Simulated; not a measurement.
# NiC3: one candidate structure, part 2 of 3

Where does NiC3 go from the start given, Na3As type (P6_3/mmc, No. 194)?

DFT PBE, scalar-relativistic, plane waves, PAW. The steps go on from the part before.

### 3 Rough relaxation on the coarse mesh


File input.yaml:

```yaml
crystal:
  lattice:
    - [3.6745682122, 0.0, 0.0]
    - [-1.8372841061, 3.1822694197, 0.0]
    - [0.0, 0.0, 6.4195613996]
  atoms:
    - { symbol: Ni, position: [0.3333333333, 0.6666666667, 0.25] }
    - { symbol: Ni, position: [0.6666666667, 0.3333333333, 0.75] }
    - { symbol: C, position: [0.0, 0.0, 0.25] }
    - { symbol: C, position: [0.0, 0.0, 0.75] }
    - { symbol: C, position: [0.3333333333, 0.6666666667, 0.5833] }
    - { symbol: C, position: [0.6666666667, 0.3333333333, 0.0833] }
    - { symbol: C, position: [0.3333333333, 0.6666666667, 0.9167] }
    - { symbol: C, position: [0.6666666667, 0.3333333333, 0.4167] }
basis:
  ecutwfc: 420
kpoints:
  mp_grid: { grid: [6, 6, 4] }
hamiltonian:
  xc: pbe
scf:
  occupations: { method: gaussian, width: 0.1 }
  lower_state_search: "off"
output:
  forces: true
  stress: true
  eigenvalues: true
relax:
  adjacent_minimum: "off"
  f_tol: 0.04
  max_steps: 70
  cell: { stress_tol: 0.4 }
```

The run is started by

```sh
$ dft run input.yaml --threads 1 --pin off --max-ram 2560MiB --backend cpu --events-out ev --progress --plain --runs-dir out
```

Standard output:

```text
Warning: RAYON_NUM_THREADS=1 ignored (pool sized by the plan → 1); use --threads N
Engine: dft, x86_64-unknown-linux-gnu
Pseudopotentials: kind: paw
Pseudopotential: Ni, paw, valence charge 18, recommended cutoff 420 eV (normal), Ni.paw
Pseudopotential: C, paw, valence charge 4, recommended cutoff 420 eV (normal), C.paw
Functional definition: PBE
  parameter kappa = 0.804
  parameter beta = 0.06672455060314922
  exchange = pbe_x(kappa = kappa, mu = beta*pi^2/3)
  correlation = pbe_c(beta = beta)
Crystal: 8 atoms, lattice volume = 75.067 Å³
Basis set: ecut = 420 eV, 1485 PW (Γ), exchange–correlation on 50×50×90 points (8 copies of the dense FFT grid, shifted against one another)
Bands: 38, of which v1, the nominal top of the filled ones, is band 30 counted from 1 (29 counted from 0)
Symmetry: 24 space group operations
Space group: P63/mmc (ITA 194), of the structure as read, at distance tolerance 4.2e-5 Å
k-points: 21 of 144
Non-local potential: Ni, projectors of the file, l = 0: 3, l = 1: 2, l = 2: 3, l = 3: 1
Non-local potential: C, projectors of the file, l = 0: 2, l = 1: 2, l = 2: 1
PAW form: soft (Blöchl's): semilocal exchange-correlation on the pseudo side does not see the compensation charge
PAW one-centre angular grid: Ni, 590 points (default); XC on 64 Gauss nodes
PAW one-centre angular grid: C, 110 points (default); XC on 64 Gauss nodes
Initial density: superposition of atomic densities (neutral atoms: chi_scale 0, normalization atom), corrected by the library's trained network
Initial wavefunctions: pseudopotential atomic-orbital guess
Functional: x = pbe(κ = 0.804, μ = 0.2195149727645171), c = pbe(β = 0.06672455060314922)
SCF iter   1: F=—  HF=-13161.624662 eV  |F-HF|=—  |Δ(HF+E_count)|=         —  Δρ=9.76e-3  dr2=4.92e-2  ethr=1.77e-3  ⟨swp⟩=5.2  Hψ=2839  notcnv=0
preconditioner: auto → Kerker (q_TF=auto, 2.628 Å⁻¹)  [metal: Δε(μ)=0.056 eV  Ē_g=6.807 eV  σ=0.100 eV  W_gap=0.30  n_scr=22 (ndim 8)  ℏωp=28.4 eV  f_vac=0.000  D(μ)=6.77/eV (n_scr^D=86)]
SCF iter   2: F=—  HF=-13161.618460 eV  |F-HF|=—  |Δ(HF+E_count)|=   6.20e-3  Δρ=4.27e-3  dr2=1.13e-2  ethr=8.20e-5  ⟨swp⟩=1.1  Hψ=968  notcnv=0
SCF iter   3: F=—  HF=-13161.616924 eV  |F-HF|=—  |Δ(HF+E_count)|=   1.54e-3  Δρ=7.91e-4  dr2=3.70e-4  ethr=1.88e-5  ⟨swp⟩=2.3  Hψ=1132  notcnv=0
SCF iter   4: F=—  HF=-13161.616925 eV  |F-HF|=—  |Δ(HF+E_count)|=   1.42e-6  Δρ=2.26e-4  dr2=1.84e-5  ethr=6.16e-7  ⟨swp⟩=2.3  Hψ=1230  notcnv=0
SCF iter   5: F=—  HF=-13161.616914 eV  |F-HF|=—  |Δ(HF+E_count)|=   1.13e-5  Δρ=6.38e-5  dr2=1.74e-6  ethr=3.06e-8  ⟨swp⟩=2.4  Hψ=1227  notcnv=0
SCF iter   6: F=-13161.616914 eV  HF=-13161.616914 eV  |F-HF|=3.38e-8  |Δ(HF+E_count)|=   3.82e-7  Δρ=1.20e-5  dr2=8.61e-8  ethr=1.67e-10  ⟨swp⟩=7.3  Hψ=3553  notcnv=0
SCF 1 converged in 6 iterations: F = -13161.616914 eV  dr2 = 8.61e-8
relax step   1: F+E_penalty+E_count = -13161.61691427 eV  Δ(F+E_penalty+E_count) = +0.000e0 eV  max|allowed force component| = 5.637e-1 eV/Å  Δτ_max = 0.0000 Å  P = -20.150 GPa  Ω = 75.067 Å³  (6 SCF iters, dr2 threshold 1.00e-7 eV, accepted)
Crystal: 8 atoms, lattice volume = 69.182 Å³
Basis set: ecut = 420 eV, 1299 PW (Γ), exchange–correlation on 50×50×90 points (8 copies of the dense FFT grid, shifted against one another)
Initial density: handed on by an earlier stage of this run
Initial wavefunctions: those handed on with the density
iter 1 solved again at ethr=1.47e-4 eV; its pass at ethr=3.10e-3 eV (dr2=8.80e-2 eV) is discarded
SCF iter   1: F=—  HF=-13162.306902 eV  |F-HF|=—  |Δ(HF+E_count)|=         —  Δρ=1.34e-2  dr2=8.94e-2  ethr=1.47e-4  ⟨swp⟩=1.2  Hψ=3882  notcnv=0
preconditioner: auto → Kerker (q_TF=auto, 2.664 Å⁻¹)  [metal: Δε(μ)=0.062 eV  Ē_g=7.273 eV  σ=0.100 eV  W_gap=0.32  n_scr=22 (ndim 8)  ℏωp=29.6 eV  f_vac=0.000  D(μ)=5.90/eV (n_scr^D=66)]
SCF iter   2: F=—  HF=-13162.297986 eV  |F-HF|=—  |Δ(HF+E_count)|=   8.92e-3  Δρ=5.89e-3  dr2=1.82e-2  ethr=1.47e-4  ⟨swp⟩=1.0  Hψ=798  notcnv=0
SCF iter   3: F=—  HF=-13162.295121 eV  |F-HF|=—  |Δ(HF+E_count)|=   2.87e-3  Δρ=1.28e-3  dr2=7.78e-4  ethr=3.04e-5  ⟨swp⟩=2.3  Hψ=1147  notcnv=0
SCF iter   4: F=—  HF=-13162.295074 eV  |F-HF|=—  |Δ(HF+E_count)|=   4.66e-5  Δρ=4.13e-4  dr2=1.36e-4  ethr=1.30e-6  ⟨swp⟩=2.2  Hψ=1190  notcnv=0
SCF iter   5: F=—  HF=-13162.295081 eV  |F-HF|=—  |Δ(HF+E_count)|=   6.72e-6  Δρ=1.14e-4  dr2=9.61e-6  ethr=2.26e-7  ⟨swp⟩=2.1  Hψ=1222  notcnv=0
SCF iter   6: F=—  HF=-13162.295081 eV  |F-HF|=—  |Δ(HF+E_count)|=   6.99e-7  Δρ=3.42e-5  dr2=8.08e-7  ethr=1.60e-8  ⟨swp⟩=2.7  Hψ=1319  notcnv=0
SCF iter   7: F=-13162.295081 eV  HF=-13162.295081 eV  |F-HF|=4.93e-8  |Δ(HF+E_count)|=   1.50e-7  Δρ=1.32e-5  dr2=6.22e-8  ethr=1.33e-9  ⟨swp⟩=5.0  Hψ=3189  notcnv=0
SCF 2 converged in 7 iterations: F = -13162.295081 eV  dr2 = 6.22e-8
relax step   2: F+E_penalty+E_count = -13162.29508144 eV  Δ(F+E_penalty+E_count) = -6.782e-1 eV  max|allowed force component| = 1.071e0 eV/Å  Δτ_max = 0.0261 Å  P = -9.845 GPa  Ω = 69.182 Å³  energy of the carried Pulay correction = +1.317e-2 eV  (7 SCF iters, dr2 threshold 8.00e-7 eV, accepted)
Crystal: 8 atoms, lattice volume = 63.957 Å³
Basis set: ecut = 420 eV, 1249 PW (Γ), exchange–correlation on 50×50×90 points (8 copies of the dense FFT grid, shifted against one another)
iter 1 solved again at ethr=5.04e-4 eV; its pass at ethr=3.10e-3 eV (dr2=3.02e-1 eV) is discarded
SCF iter   1: F=—  HF=-13163.301823 eV  |F-HF|=—  |Δ(HF+E_count)|=         —  Δρ=2.68e-2  dr2=2.99e-1  ethr=5.04e-4  ⟨swp⟩=1.3  Hψ=4775  notcnv=0
preconditioner: auto → Kerker (q_TF=auto, 2.699 Å⁻¹)  [metal: Δε(μ)=0.063 eV  Ē_g=7.815 eV  σ=0.100 eV  W_gap=0.34  n_scr=22 (ndim 8)  ℏωp=30.8 eV  f_vac=0.000  D(μ)=6.66/eV (n_scr^D=98)]
SCF iter   2: F=—  HF=-13163.274013 eV  |F-HF|=—  |Δ(HF+E_count)|=   2.78e-2  Δρ=1.32e-2  dr2=7.26e-2  ethr=4.98e-4  ⟨swp⟩=1.8  Hψ=871  notcnv=0
SCF iter   3: F=—  HF=-13163.261122 eV  |F-HF|=—  |Δ(HF+E_count)|=   1.29e-2  Δρ=2.27e-3  dr2=2.47e-3  ethr=1.21e-4  ⟨swp⟩=2.1  Hψ=1288  notcnv=0
SCF iter   4: F=—  HF=-13163.260846 eV  |F-HF|=—  |Δ(HF+E_count)|=   2.75e-4  Δρ=6.22e-4  dr2=1.38e-4  ethr=4.12e-6  ⟨swp⟩=2.2  Hψ=1262  notcnv=0
SCF iter   5: F=—  HF=-13163.260859 eV  |F-HF|=—  |Δ(HF+E_count)|=   1.24e-5  Δρ=8.29e-5  dr2=3.05e-6  ethr=2.30e-7  ⟨swp⟩=2.5  Hψ=1268  notcnv=0
SCF iter   6: F=-13163.260859 eV  HF=-13163.260860 eV  |F-HF|=3.25e-7  |Δ(HF+E_count)|=   1.06e-6  Δρ=3.76e-5  dr2=6.50e-7  ethr=1.33e-9  ⟨swp⟩=7.5  Hψ=4009  notcnv=0
SCF 3 converged in 6 iterations: F = -13163.260859 eV  dr2 = 6.50e-7
relax step   3: F+E_penalty+E_count = -13163.26085947 eV  Δ(F+E_penalty+E_count) = -9.658e-1 eV  max|allowed force component| = 2.776e0 eV/Å  Δτ_max = 0.0911 Å  P = +3.205 GPa  Ω = 63.957 Å³  energy of the carried Pulay correction = +2.580e-2 eV  (6 SCF iters, dr2 threshold 8.00e-7 eV, accepted)
[... from here on, the SCF cycles and remarks between the steps are left out ...]
relax step   4: F+E_penalty+E_count = -13165.09997579 eV  Δ(F+E_penalty+E_count) = -1.839e0 eV  max|allowed force component| = 1.828e0 eV/Å  Δτ_max = 0.1292 Å  P = +19.386 GPa  Ω = 61.055 Å³  energy of the carried Pulay correction = +3.323e-2 eV  (8 SCF iters, dr2 threshold 8.00e-7 eV, accepted)
relax step   5: F+E_penalty+E_count = -13162.16703976 eV  Δ(F+E_penalty+E_count) = +2.933e0 eV  max|allowed force component| = 2.301e1 eV/Å  Δτ_max = 0.1508 Å  P = +54.899 GPa  Ω = 63.709 Å³  energy of the carried Pulay correction = +2.642e-2 eV  (8 SCF iters, dr2 threshold 8.00e-7 eV, rejected (line search))
relax step   6: F+E_penalty+E_count = -13165.68264182 eV  Δ(F+E_penalty+E_count) = -5.827e-1 eV  max|allowed force component| = 1.635e0 eV/Å  Δτ_max = 0.0097 Å  P = +9.585 GPa  Ω = 63.736 Å³  energy of the carried Pulay correction = +2.635e-2 eV  (10 SCF iters, accepted)
relax step   7: F+E_penalty+E_count = -13166.23426806 eV  Δ(F+E_penalty+E_count) = -5.516e-1 eV  max|allowed force component| = 8.249e-1 eV/Å  Δτ_max = 0.0037 Å  P = +7.171 GPa  Ω = 65.113 Å³  energy of the carried Pulay correction = +2.292e-2 eV  (7 SCF iters, dr2 threshold 8.00e-7 eV, accepted)
relax step   8: F+E_penalty+E_count = -13166.77191603 eV  Δ(F+E_penalty+E_count) = -5.376e-1 eV  max|allowed force component| = 6.695e-1 eV/Å  Δτ_max = 0.0010 Å  P = +9.158 GPa  Ω = 66.536 Å³  energy of the carried Pulay correction = +1.945e-2 eV  (8 SCF iters, dr2 threshold 8.00e-7 eV, accepted)
relax step   9: F+E_penalty+E_count = -13167.09563626 eV  Δ(F+E_penalty+E_count) = -3.237e-1 eV  max|allowed force component| = 3.561e-1 eV/Å  Δτ_max = 0.0137 Å  P = +3.665 GPa  Ω = 70.367 Å³  energy of the carried Pulay correction = +1.043e-2 eV  (8 SCF iters, dr2 threshold 8.00e-7 eV, accepted)
relax step  10: F+E_penalty+E_count = -13167.11159326 eV  Δ(F+E_penalty+E_count) = -1.596e-2 eV  max|allowed force component| = 9.205e-2 eV/Å  Δτ_max = 0.0025 Å  P = -0.196 GPa  Ω = 72.245 Å³  energy of the carried Pulay correction = +6.182e-3 eV  (7 SCF iters, dr2 threshold 8.00e-7 eV, accepted)
relax step  11: F+E_penalty+E_count = -13167.11259647 eV  Δ(F+E_penalty+E_count) = -1.003e-3 eV  max|allowed force component| = 4.867e-2 eV/Å  Δτ_max = 0.0009 Å  P = -0.123 GPa  Ω = 72.031 Å³  energy of the carried Pulay correction = +6.660e-3 eV  (6 SCF iters, dr2 threshold 6.65e-7 eV, accepted)
relax step  12: F+E_penalty+E_count = -13167.11267390 eV  Δ(F+E_penalty+E_count) = -7.743e-5 eV  max|allowed force component| = 7.303e-4 eV/Å  Δτ_max = 0.0003 Å  P = +0.011 GPa  Ω = 72.019 Å³  energy of the carried Pulay correction = +6.688e-3 eV  (6 SCF iters, dr2 threshold 1.48e-7 eV, accepted)
relax step  13: F+E_penalty+E_count = -13167.18007177 eV  Δ(F+E_penalty+E_count) = -6.740e-2 eV  max|allowed force component| = 1.355e-2 eV/Å  Δτ_max = 0.0000 Å  P = +1.188 GPa  Ω = 72.019 Å³  stress off target by 1.93e0 GPa  SCF on the basis re-selected at this cell (its energy is not comparable with the rows above)  (7 SCF iters)
relax step  14: F+E_penalty+E_count = -13167.18491069 eV  Δ(F+E_penalty+E_count) = -4.839e-3 eV  max|allowed force component| = 8.089e-4 eV/Å  Δτ_max = 0.0007 Å  P = +0.214 GPa  Ω = 72.817 Å³  energy of the carried Pulay correction = -1.970e-3 eV  (6 SCF iters, dr2 threshold 8.00e-7 eV, accepted)
relax step  15: F+E_penalty+E_count = -13167.18701725 eV  Δ(F+E_penalty+E_count) = -2.107e-3 eV  max|allowed force component| = 1.567e-3 eV/Å  Δτ_max = 0.0000 Å  P = +0.256 GPa  Ω = 72.817 Å³  stress off target by 4.48e-1 GPa  SCF on the basis re-selected at this cell (its energy is not comparable with the rows above)  (6 SCF iters)
relax step  16: F+E_penalty+E_count = -13167.18688367 eV  Δ(F+E_penalty+E_count) = +1.336e-4 eV  max|allowed force component| = 4.227e-3 eV/Å  Δτ_max = 0.0008 Å  P = +0.229 GPa  Ω = 73.000 Å³  energy of the carried Pulay correction = -4.489e-4 eV  (6 SCF iters, dr2 threshold 5.03e-7 eV, accepted)
relax step  17: F+E_penalty+E_count = -13167.18682935 eV  Δ(F+E_penalty+E_count) = +5.432e-5 eV  max|allowed force component| = 8.514e-5 eV/Å  Δτ_max = 0.0005 Å  P = -0.003 GPa  Ω = 73.062 Å³  energy of the carried Pulay correction = -6.098e-4 eV  (6 SCF iters, dr2 threshold 7.71e-7 eV, accepted)
iter 1 solved again at ethr=1.79e-7 eV; its pass at ethr=3.10e-3 eV (dr2=1.07e-4 eV) is discarded
SCF iter   1: F=—  HF=-13167.187346 eV  |F-HF|=—  |Δ(HF+E_count)|=         —  Δρ=1.61e-4  dr2=4.52e-7  ethr=1.79e-7  ⟨swp⟩=3.8  Hψ=5007  notcnv=0
SCF iter   2: F=—  HF=-13167.187413 eV  |F-HF|=—  |Δ(HF+E_count)|=   6.66e-5  Δρ=8.20e-5  dr2=1.12e-7  ethr=7.54e-10  ⟨swp⟩=2.0  Hψ=1372  notcnv=0
iter 3 did not close the SCF: its close was put off for the readings that it lacked (scf_convergence_deferred on its scf_iter line)
SCF iter   3: F=-13167.187434 eV  HF=-13167.187434 eV  |F-HF|=9.90e-9  |Δ(HF+E_count)|=   2.16e-5  Δρ=2.54e-6  dr2=5.62e-10  ethr=1.86e-10  ⟨swp⟩=1.5  Hψ=1024  notcnv=0
iter 4 did not close the SCF: its close was put off for the readings that it lacked (scf_convergence_deferred on its scf_iter line)
SCF iter   4: F=-13167.187434 eV  HF=-13167.187434 eV  |F-HF|=4.00e-11  |Δ(HF+E_count)|=   9.98e-9  Δρ=5.60e-7  dr2=5.34e-11  ethr=1.00e-12  ⟨swp⟩=2.1  Hψ=1350  notcnv=0
iter 5 did not close the SCF: its close was put off for the readings that it lacked (scf_convergence_deferred on its scf_iter line)
SCF iter   5: F=-13167.187434 eV  HF=-13167.187434 eV  |F-HF|=3.64e-12  |Δ(HF+E_count)|=  4.55e-11  Δρ=1.33e-7  dr2=7.79e-12  ethr=1.00e-12  ⟨swp⟩=1.0  Hψ=798  notcnv=0
iter 6 did not close the SCF: its close was put off for the readings that it lacked (scf_convergence_deferred on its scf_iter line)
SCF iter   6: F=-13167.187434 eV  HF=-13167.187434 eV  |F-HF|=9.09e-12  |Δ(HF+E_count)|=  7.28e-12  Δρ=4.89e-8  dr2=1.07e-12  ethr=1.00e-12  ⟨swp⟩=1.0  Hψ=798  notcnv=0
SCF iter   7: F=-13167.187434 eV  HF=-13167.187434 eV  |F-HF|=1.82e-12  |Δ(HF+E_count)|=  1.82e-12  Δρ=2.58e-8  dr2=1.44e-13  ethr=1.00e-12  ⟨swp⟩=1.1  Hψ=1744  notcnv=0
SCF 18 converged in 7 iterations: F = -13167.187434 eV  dr2 = 1.44e-13
relax step  18: F+E_penalty+E_count = -13167.18743419 eV  Δ(F+E_penalty+E_count) = -6.048e-4 eV  max|allowed force component| = 2.805e-4 eV/Å  Δτ_max = 0.0000 Å  P = +0.004 GPa  Ω = 73.062 Å³  stress off target by 9.99e-3 GPa  SCF on the basis re-selected at this cell (its energy is not comparable with the rows above)  (7 SCF iters)
basis re-selected at this cell: Δ(F+E_penalty+E_count) = -6.048e-4 eV, ΔP = +0.007 GPa vs the last step (what re-selecting the basis moved, of the pressure what is left beyond the Pulay correction that the steps carried, after the strain that the cell walked since its last selection, with what the two solves' SCF thresholds leave and, on support functions, any second-order correction that the steps lacked; it is no measure of the basis error at this ecutwfc). This SCF's stress stands 9.99e-3 GPa from its target on what of the cell is left free (relax.cell.stress_tol is 4.00e-1 GPa) and its largest allowed force component is 2.81e-4 eV/Å (relax.f_tol is 4.00e-2 eV/Å): within both
SCF converged after 7 iterations
Free energy (F): -13167.187434 eV
Harris-Foulkes:  -13167.187434 eV  (|F-HF|=1.82e-12)
Internal energy: -13167.166657 eV  (E = F + TS)
E sigma→0 (E₀):  -13167.177046 eV
Entropy (-TS):   -0.020777 eV (-2.597 meV/atom)
Fermi energy:    10.796872 eV
--- Per-component energies (eV) ---
  E_band       = -774.711006
  E_kinetic    = 1053.707692
  E_local      = -9555.315823  (includes V_loc(G=0)·N_el)
  E_nonlocal   = 1439.181110
  E_hartree    = 3962.309649
  E_xc         = -447.016250
  E_vxc        = -561.297290  (∫ρ·V_xc dr)
  E_paw        = -3844.875856  (= ΣΔE_a)
  E_vpaw       = -1075.606906  (= ΣTr[D̂ρ^β])
  E_aug_tail   = 0.000936  (compensation charges beyond the density's cutoff)
  E_ewald      = -5775.158115
  E_smearing   = -0.020777  (= −TS)
  E_closure    = -0.000000  (closes the sum)
  Σ components = -13167.187434   (vs F -13167.187434, Δ=0.00e0)
--- Forces (eV/Å), atoms counted from 1 ---
  atom   1  Ni     0.00000000    -0.00000000     0.00000000
  atom   2  Ni    -0.00000000     0.00000000    -0.00000000
  atom   3  C     -0.00000000    -0.00000000    -0.00000000
  atom   4  C      0.00000000     0.00000000     0.00000000
  atom   5  C     -0.00000000    -0.00000000     0.00028052
  atom   6  C      0.00000000     0.00000000     0.00028052
  atom   7  C     -0.00000000    -0.00000000    -0.00028052
  atom   8  C      0.00000000     0.00000000    -0.00028052
  max |Σ_I F_I| component: 9.66e-17 eV/Å
--- Stress (GPa, compression-positive) ---
        0.009990       0.000000       0.000000
        0.000000       0.009990       0.000000
        0.000000       0.000000      -0.007958
  P = ⅓ Tr σ = 0.0040 GPa (0.040 kbar)
--- Band table (eV; the first three rows and the last of 21) ---
  k-point 0: bands = ["-93.1493", "-93.1490", "-53.8603", "-53.8569", "-53.3806", "-53.3806", "-53.3794", "-53.3794", "-5.9555", "-4.3890", "1.2664", "1.6287", "3.2399", "4.1225", "4.9460", "4.9460", "5.2106", "5.2106", "5.3202", "6.5632", "7.3719", "7.3719", "8.4039", "8.4039", "8.9606", "8.9606", "9.3248", "10.2272", "10.2272", "10.3730", "11.0696", "11.0696", "11.5355", "11.5355", "11.7867", "14.2567", "14.2668", "14.2668"]
  k-point 1: bands = ["-93.1492", "-93.1491", "-53.8598", "-53.8574", "-53.3804", "-53.3804", "-53.3796", "-53.3796", "-5.7504", "-4.6403", "1.3199", "1.3618", "3.3315", "3.5158", "4.9243", "4.9243", "5.1034", "5.1034", "5.9555", "7.3787", "7.6124", "7.6124", "8.4441", "8.4441", "9.1223", "9.1223", "9.9716", "10.1995", "10.2800", "10.2800", "10.8156", "10.8156", "11.2312", "11.2312", "11.4446", "13.2614", "14.3987", "14.3987"]
  k-point 2: bands = ["-93.1492", "-93.1492", "-53.8586", "-53.8586", "-53.3800", "-53.3800", "-53.3800", "-53.3800", "-5.2202", "-5.2202", "1.3068", "1.3068", "3.1382", "3.1382", "4.9547", "4.9547", "4.9547", "4.9547", "7.4078", "7.4078", "8.1084", "8.1084", "8.1084", "8.1084", "9.8413", "9.8413", "9.8413", "9.8413", "10.5172", "10.5172", "10.7667", "10.7667", "10.7667", "10.7667", "11.4543", "11.4543", "14.9006", "14.9006"]
  k-point 20: bands = ["-93.1492", "-93.1492", "-53.8586", "-53.8586", "-53.3802", "-53.3802", "-53.3802", "-53.3802", "-4.5750", "-4.5750", "0.2980", "0.2980", "1.5164", "1.5164", "5.0569", "5.0569", "6.3715", "6.3715", "6.6269", "6.6269", "8.4316", "8.4316", "8.5774", "8.5774", "8.6138", "8.6138", "10.1498", "10.1498", "10.8782", "10.8782", "10.9269", "10.9269", "11.1434", "11.1434", "13.2055", "13.2055", "14.7666", "14.7666"]
--- Relaxed structure (15 steps of the walk, 14 accepted, 3 SCFs on fresh bases) ---
  F+E_penalty+E_count = -13167.18743419 eV   max|allowed force component| = 2.805e-4 eV/Å   (the final SCF, on the basis selected at the relaxed cell)
  cell:  # Å, volume = 73.0623 Å³
    - [4.107249795342351, 8.604428328288981e-33, 7.018113542574741e-18]
    - [-2.0536248976711753, 3.5569826624549115, -3.50905677128737e-18]
    - [1.2260817651001533e-17, 2.051607811273014e-33, 5.001042224367707]
  atoms:
    - { symbol: Ni, position: [0.3333333333333333, 0.6666666666666666, 0.25000000000000006] }
    - { symbol: Ni, position: [0.6666666666666666, 0.3333333333333333, 0.7500000000000002] }
    - { symbol: C, position: [-1.0111132208032988e-32, -6.120780540783193e-33, 0.25000000000000006] }
    - { symbol: C, position: [7.318533788671496e-33, 6.0035217931690535e-33, 0.7500000000000002] }
    - { symbol: C, position: [0.3333333333333333, 0.6666666666666666, 0.6211611732106452] }
    - { symbol: C, position: [0.6666666666666666, 0.3333333333333333, 0.12116117321064496] }
    - { symbol: C, position: [0.3333333333333333, 0.6666666666666666, 0.8788388267893553] }
    - { symbol: C, position: [0.6666666666666666, 0.3333333333333333, 0.37883882678935515] }
```

Run time: 2.1 min. Hardware: 1 thread of Intel Xeon Platinum 8259CL at 2.50GHz (Skylake/Cascade Lake), shared host; peak memory 0.44 GiB.

Step by step:

```
step  energy from step 1 (eV/cell)  largest force component (eV/Å)  pressure (GPa)  volume (Å³)
   1                        0.0000                          0.5637          -20.15        75.07
   2                       -0.6782                          1.0707           -9.85        69.18
   3                       -1.6439                          2.7763            3.20        63.96
   4                       -3.4831                          1.8280           19.39        61.06
   5                       -0.5501                         23.0084           54.90        63.71
   6                       -4.0657                          1.6348            9.59        63.74
   7                       -4.6174                          0.8249            7.17        65.11
   8                       -5.1550                          0.6695            9.16        66.54
   9                       -5.4787                          0.3561            3.67        70.37
  10                       -5.4947                          0.0921           -0.20        72.25
  11                       -5.4957                          0.0487           -0.12        72.03
  12                       -5.4958                          0.0007            0.01        72.02
  13                       -5.5632                          0.0136            1.19        72.02
  14                       -5.5680                          0.0008            0.21        72.82
  15                       -5.5701                          0.0016            0.26        72.82
  16                       -5.5700                          0.0042            0.23        73.00
  17                       -5.5699                          0.0001            0.00        73.06
  18                       -5.5705                          0.0003            0.00        73.06
```

Step 1 is the start. Steps 13, 15, 18 each repeat the geometry before them on a plane-wave basis chosen anew, so the energy can jump there without any move. Step 5 was tried and not accepted.

|  | before | after | change |
| --- | --- | --- | --- |
| a (Å) | 3.675 | 4.107 | +11.8 % |
| b (Å) | 3.675 | 4.107 | +11.8 % |
| c (Å) | 6.420 | 5.001 | -22.1 % |
| volume (Å³/atom) | 9.38 | 9.13 | -2.7 % |
| shortest distance (Å) | 2.122 | 1.289 | -39.3 % |
| space group (0.01 Å) | P6_3/mmc | P6_3/mmc | same |

Forces and stress were held to the start's 24 operations: a distortion of lower symmetry was not tested.

(Continued in part 3 of 3.)
